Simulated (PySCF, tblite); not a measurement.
**C4H11GeNSi2: geometry, infrared bands and NMR shifts**

What infrared bands and NMR shifts should C4H11GeNSi2 (`[SiH3][N]([SiH3])[GeH]1[CH]=CC=[CH]1`) show?

The runs use tblite 0.8.0 and PySCF 2.14.0, with density-fitted response routines of our own; the level of theory stands in each step. All values are computed, except where a source is named. Atoms count from 0, in the outputs and in this text.

## (1) The starting structure

19 atoms, charge 0, multiplicity 1; geometry from: force field or distance geometry start.

Bonds of the start (Å): Si0–N1 1.80, N1–Si2 1.79, N1–Ge3 1.83, Ge3–C4 1.94, C4–C5 1.30, C5–C6 1.40, C6–C7 1.31, C7–Ge3 1.94, Si0–H8 1.45, Si0–H9 1.48, Si0–H10 1.47, Si2–H11 1.48, Si2–H12 1.45, Si2–H13 1.48, Ge3–H14 1.52, C4–H15 1.07, C5–H16 1.13, C6–H17 1.13, C7–H18 1.07.

## (2) Optimising the geometry with GFN2-xTB

What the job is given:

```
{"job": {"kind": "relax", "xc": "GFN2-xTB", "basis": "xTB"}, "charge": 0, "multiplicity": 1}
Si    -1.381900     1.731600     0.394800
N     -1.129900     0.015600     0.867000
Si    -2.629000    -0.850700     0.423800
Ge     0.219800    -0.642300    -0.178800
C      1.488800     0.723500    -0.698600
C      2.631600     0.395800    -0.161100
C      2.721300    -0.761500     0.624400
C      1.656200    -1.499900     0.808700
H     -0.265500     2.525200     0.874300
H     -1.363100     1.796700    -1.078700
H     -2.648000     2.258400     0.936300
H     -3.787300     0.064100     0.377500
H     -2.927900    -1.981700     1.285800
H     -2.383200    -1.381000    -0.931700
H     -0.233800    -1.520700    -1.337000
H      1.265900     1.567400    -1.309900
H      3.524200     1.067400    -0.337200
H      3.676900    -1.096000     1.119100
H      1.555100    -2.402500     1.374600
```

The run is started by

```bash
> OMP_NUM_THREADS=1 python probes_run.py task.json out
```

This one command runs all jobs of the session in turn.

The log of the run:

```text
step      E/eV     max force
  0    -610.09975    3.796
  1    -610.35444    1.400
  2    -610.42247    1.006
  3    -610.47549    0.579
  4    -610.54354    0.600
  5    -610.59932    0.774
  6    -610.66219    0.687
  7    -610.70962    0.527
  8    -610.74815    0.457
  9    -610.78262    0.420
 10    -610.81384    0.433
 11    -610.84488    0.419
 12    -610.88159    0.406
 13    -610.91697    0.525
 14    -610.93982    0.377
 15    -610.95002    0.224
 16    -610.95568    0.186
 17    -610.96177    0.262
 18    -610.96986    0.378
 19    -610.97945    0.381
 20    -610.98835    0.239
 21    -610.99433    0.182
 22    -610.99854    0.186
 23    -611.00405    0.261
 24    -611.01101    0.229
 25    -611.01704    0.168
 26    -611.02099    0.147
 27    -611.02433    0.165
 28    -611.02815    0.183
 29    -611.03251    0.165
 30    -611.03636    0.132
 31    -611.03927    0.120
 32    -611.04213    0.153
 33    -611.04614    0.177
 34    -611.05191    0.231
 35    -611.05890    0.209
 36    -611.06539    0.181
 37    -611.07011    0.177
 38    -611.07414    0.150
 39    -611.07822    0.146
 40    -611.08236    0.132
 41    -611.08625    0.176
 42    -611.08996    0.168
 43    -611.09318    0.147
 44    -611.09619    0.123
 45    -611.09856    0.106
 46    -611.10028    0.111
 47    -611.10169    0.106
 48    -611.10325    0.091
 49    -611.10449    0.078
 50    -611.10530    0.061
 51    -611.10582    0.054
 52    -611.10627    0.043
 53    -611.10669    0.039
 54    -611.10704    0.038
 55    -611.10732    0.037
 56    -611.10755    0.033
 57    -611.10777    0.031
 58    -611.10797    0.026
 59    -611.10812    0.026
 60    -611.10827    0.029
 61    -611.10843    0.040
 62    -611.10857    0.038
 63    -611.10871    0.023
 64    -611.10884    0.030
 65    -611.10902    0.033
 66    -611.10926    0.048
 67    -611.10956    0.052
 68    -611.10991    0.046
 69    -611.11031    0.047
 70    -611.11075    0.053
 71    -611.11118    0.052
 72    -611.11152    0.042
 73    -611.11182    0.037
 74    -611.11215    0.048
 75    -611.11254    0.054
 76    -611.11292    0.051
 77    -611.11322    0.051
 78    -611.11353    0.046
 79    -611.11396    0.054
 80    -611.11458    0.073
 81    -611.11527    0.072
 82    -611.11583    0.069
 83    -611.11628    0.073
 84    -611.11681    0.081
 85    -611.11753    0.087
 86    -611.11838    0.064
 87    -611.11891    0.066
 88    -611.11938    0.062
 89    -611.11994    0.065
 90    -611.12081    0.078
 91    -611.12160    0.053
 92    -611.12201    0.049
 93    -611.12222    0.041
 94    -611.12244    0.038
 95    -611.12298    0.041
 96    -611.12342    0.045
 97    -611.12379    0.031
 98    -611.12393    0.018
 99    -611.12399    0.020
100    -611.12405    0.022
101    -611.12417    0.027
102    -611.12437    0.033
103    -611.12467    0.041
104    -611.12512    0.052
105    -611.12563    0.054
106    -611.12605    0.051
107    -611.12641    0.045
108    -611.12684    0.051
109    -611.12746    0.071
110    -611.12824    0.085
111    -611.12901    0.080
112    -611.12956    0.072
113    -611.12996    0.054
114    -611.13048    0.059
115    -611.13150    0.088
116    -611.13278    0.106
117    -611.13397    0.098
118    -611.13463    0.056
119    -611.13379    0.127
120    -611.13514    0.050
121    -611.13533    0.041
122    -611.13571    0.043
123    -611.13600    0.039
124    -611.13624    0.038
125    -611.13653    0.035
126    -611.13676    0.025
127    -611.13691    0.022
128    -611.13703    0.022
129    -611.13712    0.019
130    -611.13717    0.022
131    -611.13723    0.014
132    -611.13728    0.016
133    -611.13732    0.016
134    -611.13735    0.010
135    -611.13738    0.009
```

Along the way: (not every step is listed)

```
step  energy from step 0 (eV)  largest force (eV/Å)
   0                   0.0000                3.7958
   1                  -0.2547                1.3998
   2                  -0.3227                1.0060
   3                  -0.3757                0.5787
   4                  -0.4438                0.6001
   5                  -0.4996                0.7739
   6                  -0.5624                0.6869
   7                  -0.6099                0.5275
   8                  -0.6484                0.4567
  20                  -0.8886                0.2395
  32                  -0.9424                0.1527
  44                  -0.9964                0.1230
  56                  -1.0078                0.0333
  68                  -1.0102                0.0460
  80                  -1.0148                0.0728
  92                  -1.0223                0.0490
 104                  -1.0254                0.0520
 116                  -1.0330                0.1062
 128                  -1.0373                0.0223
 130                  -1.0374                0.0223
 131                  -1.0375                0.0140
 132                  -1.0375                0.0157
 133                  -1.0376                0.0156
 134                  -1.0376                0.0104
 135                  -1.0376                0.0091
```

Distances of close pairs at the start and the end, largest changes first:

```
  bond  before (Å)  after (Å)  change (Å)
 C5–C6       1.402      1.462      +0.061
Si0–N1       1.798      1.739      -0.058
N1–Si2       1.787      1.739      -0.049
C5–H16       1.131      1.082      -0.049
C6–H17       1.127      1.083      -0.044
 C4–C5       1.305      1.335      +0.031
 C6–C7       1.309      1.336      +0.027
Ge3–C4       1.935      1.961      +0.026
```

The next job starts from the end point, and lists it.

## (3) Infrared spectrum with GFN2-xTB

What the job is given:

```
{"job": {"kind": "ir", "xc": "GFN2-xTB", "basis": "xTB"}, "charge": 0, "multiplicity": 1}
Si    -1.247059     1.702822     0.648237
N     -1.371052     0.109977    -0.038682
Si    -2.674116    -0.973674     0.349147
Ge     0.206624    -0.656759    -0.624393
C      1.606761     0.605378    -1.164899
C      2.645533     0.452788    -0.339798
C      2.538268    -0.543200     0.725721
C      1.413053    -1.258429     0.804593
H     -0.512759     1.680289     1.920441
H     -0.535184     2.538146    -0.321791
H     -2.615659     2.169998     0.854265
H     -3.902481    -0.188016     0.265758
H     -2.512013    -1.550068     1.691115
H     -2.648405    -2.042438    -0.653186
H     -0.204643    -1.709569    -1.637695
H      1.614598     1.313745    -1.975927
H      3.560377     1.025792    -0.416710
H      3.373465    -0.659821     1.404441
H      1.254890    -2.007711     1.562558
```

The log of the run:

```text
mode    cm-1     km/mol
  1      20.6      0.04
  2      51.5      0.32
  3      70.7      0.28
  4      76.9      0.45
  5     105.5      0.31
  6     174.8      0.28
  7     185.9      1.89
  8     201.0      5.88
  9     316.3     21.73
 10     365.6     11.36
 11     383.6      5.86
 12     420.6     25.22
 13     518.9     20.42
 14     554.1      5.81
 15     561.3     34.77
 16     572.2     20.29
 17     584.2     23.30
 18     596.4    120.93
 19     646.4     77.06
 20     672.0     14.52
 21     710.5    187.09
 22     753.5     19.21
 23     764.0     43.63
 24     770.8     23.83
 25     772.3    249.95
 26     775.2     66.49
 27     786.4    169.26
 28     798.1    726.78
 29     806.7     48.52
 30     833.6    659.44
 31     908.9      0.20
 32     913.2      0.13
 33     973.4      6.11
 34     991.8    408.35
 35    1104.5      2.44
 36    1106.7      0.99
 37    1248.9      0.35
 38    1306.0      0.29
 39    1548.9      2.68
 40    1619.6      2.54
 41    1856.6    418.03
 42    2180.1     56.29
 43    2192.8    585.03
 44    2221.3    280.58
 45    2231.1    229.33
 46    2260.9     11.13
 47    2278.4    623.15
 48    3037.1     19.50
 49    3047.4     96.28
 50    3081.6     24.10
 51    3088.9     48.22
```

The strongest bands and the atoms that carry them (share of the mass-weighted mode):

```
cm⁻¹  km/mol                                  atoms
 772   249.9            H10 16 %, H13 13 %, H8 11 %
 798   726.8  H13 21 %, H12 19 %, H9 16 %, H11 13 %
 834   659.4  N1 30 %, Si2 12 %, Si0 12 %, H13 12 %
 992   408.4                                N1 77 %
1857   418.0                               H14 98 %
2193   585.0                      H8 65 %, H12 31 %
2221   280.6                               H13 92 %
2278   623.1                     H10 49 %, H11 47 %
```

## (4) Shielding tensors: PBE0/pcSseg-1

The job, as its differences from that of step 3:

```diff
@@ -1,2 +1,2 @@
-{"job": {"kind": "ir", "xc": "GFN2-xTB", "basis": "xTB"}, "charge": 0, "multiplicity": 1}
+{"job": {"kind": "nmr", "xc": "PBE0", "basis": "pcSseg-1"}, "charge": 0, "multiplicity": 1}
 Si    -1.247059     1.702822     0.648237
```

With the program's defaults for keys left out, this is: GIAO PBE0/pcSseg-1 NMR shielding, non-relativistic, gas phase.

The log of the run:

```text
coarse grid: 73272 points
cycle   1  E = -2868.6335934887  dE =  1.813e-01  |g| = 1.013e+00  |ddm| = 4.227e+00
cycle   2  E = -2868.5421108844  dE =  9.148e-02  |g| = 1.179e+00  |ddm| = 1.369e+00
cycle   3  E = -2868.7357674102  dE = -1.937e-01  |g| = 2.018e-01  |ddm| = 9.479e-01
cycle   4  E = -2868.7435712385  dE = -7.804e-03  |g| = 7.809e-02  |ddm| = 2.252e-01
cycle   5  E = -2868.7447456471  dE = -1.174e-03  |g| = 8.950e-03  |ddm| = 7.287e-02
cycle   6  E = -2868.7447612443  dE = -1.560e-05  |g| = 4.167e-03  |ddm| = 1.287e-02
cycle   7  E = -2868.7447651417  dE = -3.897e-06  |g| = 1.663e-03  |ddm| = 4.651e-03
final grid: 151808 points
cycle   8  E = -2868.7447828323  dE =  1.503e-06  |g| = 2.984e-03  |ddm| = 4.822e-03
cycle   9  E = -2868.7447768298  dE =  6.003e-06  |g| = 5.623e-03  |ddm| = 6.991e-03
cycle  10  E = -2868.7447851518  dE = -8.322e-06  |g| = 1.726e-04  |ddm| = 4.646e-03
cycle  11  E = -2868.7447851591  dE = -7.342e-09  |g| = 3.741e-05  |ddm| = 2.061e-04
cycle  12  E = -2868.7447851594  dE = -2.701e-10  |g| = 8.043e-06  |ddm| = 3.841e-05
converged SCF energy = -2868.7447851594

GIAO shielding tensors (ppm)
atom      isotropic    diamagn.    paramagn.     s11        s22        s33       span
  0 Si     399.151     881.045    -481.893    354.922    365.238    477.293    122.371
  1 N      266.678     334.087     -67.409    237.865    276.704    285.465     47.600
  2 Si     393.461     880.130    -486.669    346.210    359.751    474.421    128.211
  3 Ge    1340.733    2755.677   -1414.944   1237.062   1348.217   1436.921    199.860
  4 C       53.466     259.773    -206.307    -53.241     42.777    170.861    224.102
  5 C       33.425     255.421    -221.995    -86.325     42.182    144.419    230.745
  6 C       34.986     255.153    -220.167    -84.743     45.795    143.907    228.650
  7 C       51.139     260.676    -209.537    -54.926     36.409    171.935    226.861
  8 H       27.025      30.562      -3.537     23.144     25.363     32.568      9.424
  9 H       26.902      30.835      -3.933     22.360     26.432     31.915      9.555
 10 H       26.990      30.128      -3.138     23.094     25.206     32.671      9.578
 11 H       26.737      29.145      -2.408     22.863     24.828     32.518      9.654
 12 H       26.830      29.417      -2.588     22.685     24.748     33.056     10.371
 13 H       26.746      29.337      -2.591     23.115     25.352     31.771      8.655
 14 H       26.111      29.521      -3.410     19.463     21.383     37.485     18.022
 15 H       25.418      32.516      -7.098     23.537     25.117     27.599      4.062
 16 H       24.469      30.255      -5.786     22.053     23.374     27.979      5.926
 17 H       24.492      30.416      -5.923     22.053     23.329     28.095      6.042
 18 H       25.401      32.698      -7.297     23.535     24.797     27.872      4.337
```

Wall time 3.4 min (1 thread of Intel Xeon at 2.50GHz, shared host); peak memory 1.1 GiB.

Shifts follow as δ = σ(reference) − σ, with reference shieldings (ppm) from runs at the same level and on the same kind of geometry: 1H TMS 31.72, 13C TMS 186.9, 29Si TMS 349.2, 15N NH3 267.7, 73Ge GeMe4 1331. The references are single molecules in the gas phase, so shifts against H2O, NH3, PH3, H3PO4 or CFCl3 are not on the usual liquid scales and can be off by tens of ppm. Atoms listed in one row are averaged.

```
                     atoms                                                     environment  σ (ppm)  δ (ppm)
                    C5, C6                                                       alkene CH     34.2    152.7
                    C4, C7                                                       alkene CH     52.3    134.6
                  H16, H17                                        hydrogen on an alkene CH    24.48     7.24
                  H15, H18                                        hydrogen on an alkene CH    25.41     6.31
                       H14  hydrogen on a germanium bonded to 2 C, N, in a 5-membered ring    26.11     5.61
H8, H9, H10, H11, H12, H13                               hydrogen on a silicon bonded to N    26.87     4.85
                  Si0, Si2                                        silicon bonded to N, 3 H    396.3    -47.1
                        N1                                     nitrogen bonded to Ge, 2 Si    266.7      1.1
                       Ge3             germanium bonded to 2 C, N, H, in a 5-membered ring     1341      -10
```

The run also stored atomic charges by several schemes (e):

```
   atoms  Mulliken    IAO  Hirshfeld  ESP fit
Si0, Si2      0.63   0.74       0.33     0.44
      N1     -1.13  -0.98      -0.35    -0.53
     Ge3      0.99   0.85       0.41     0.64
  C4, C7     -0.42  -0.41      -0.14    -0.46
  C5, C6     -0.07  -0.14      -0.04    -0.04
```

Mayer bond orders: Si0–N1 0.91, N1–Si2 0.92, N1–Ge3 0.77, Ge3–C4 0.91, C4–C5 1.78, C5–C6 1.07, C6–C7 1.79, C7–Ge3 0.85.

Ring of atoms Ge3, C4, C5, C6, C7: NICS(0) 1.4, NICS(1) -1.2, NICS(1)zz 2.9 ppm (means of both faces).

The fields below are evaluated on a grid from the run's orbitals.

Frontier orbitals at PBE0/pcSseg-1, with the share of their density that lies nearest to each atom:

```
orbital  energy (eV)                                                  lies on
   HOMO        -6.86           C4, C7 about 28 % each; C5, C6 about 15 % each
   LUMO        -1.73  C4, C7 about 18 % each; C5, C6 about 14 % each; Ge3 7 %
```

ELF in a plane through or near 6 of the atoms.

Ten even steps from '0' (0.00) to '9' (1.00):
```
0000000000000000000000000000
0000000000000000000000000000
0000000000000132000000000000
0000000000004999500000000000
0000000000007999812441000000
0000000000002999825771000000
0000054112200698423520000000
0000899846641023442000120000
0002999948864126874139997000
0000488565443147347389999200
0000023564121218685049999200
0000001453152214451745984000
0000001356587421021111100000
0000001356666310025642000000
0000000244432100012321000000
0000000011100000000000000000
0000000000000000000000000000
0000000000000000000000000000
0000000000000000000000000000
0000000000000000000000000000
```
The map spans 13.0 Å across and 10.4 Å up, centred on the molecule. Atoms in the plane (x, y in Å): N1 (1.3, 0.2), Si2 (2.7, -0.8), C5 (-2.7, 0.3), H9 (0.4, 2.6), H11 (3.9, 0.0), H16 (-3.6, 0.9).

On the surface of density 0.002 e/bohr³ the electrostatic potential runs from -0.56 V near N1 to 1.20 V near H12.

## (5) Outcome

```
                                                                quantity                       value
                               strongest single infrared mode (GFN2-xTB)        798 cm⁻¹, 727 km/mol
                                            zero-point energy (GFN2-xTB)               77.3 kcal/mol
 13C shifts against TMS (PBE0/pcSseg-1, means over atoms taken as alike)            152.7, 134.6 ppm
  1H shifts against TMS (PBE0/pcSseg-1, means over atoms taken as alike)  7.24, 6.31, 5.61, 4.85 ppm
29Si shifts against TMS (PBE0/pcSseg-1, means over atoms taken as alike)                   -47.1 ppm
                                  15N shifts against NH3 (PBE0/pcSseg-1)                     1.1 ppm
                               73Ge shifts against GeMe4 (PBE0/pcSseg-1)                     -10 ppm
                                   surface potential, least and greatest          -0.56 V and 1.20 V
```

**Reading.** Over 135 steps the energy fell by 1.038 eV; of the close pairs, C5–C6 changed most, 1.402 to 1.462 Å. No mode is imaginary among the 51: a minimum at this level. The strongest single mode, at 798 cm⁻¹, is spread over several atoms, H13, H12, H9, H11 among them. GFN2-xTB is a fitted tight-binding method: band positions and strengths are rough. Its intensities can rank the bands wrongly. At PBE0/pcSseg-1, counted by nearest atom on the grid, the HOMO lies on C4, C7 about 28 % each; C5, C6 about 15 % each, the LUMO on C4, C7 about 18 % each; C5, C6 about 14 % each. Spin-orbit coupling is left out, which matters for shieldings and couplings at and beside the heavy atoms.
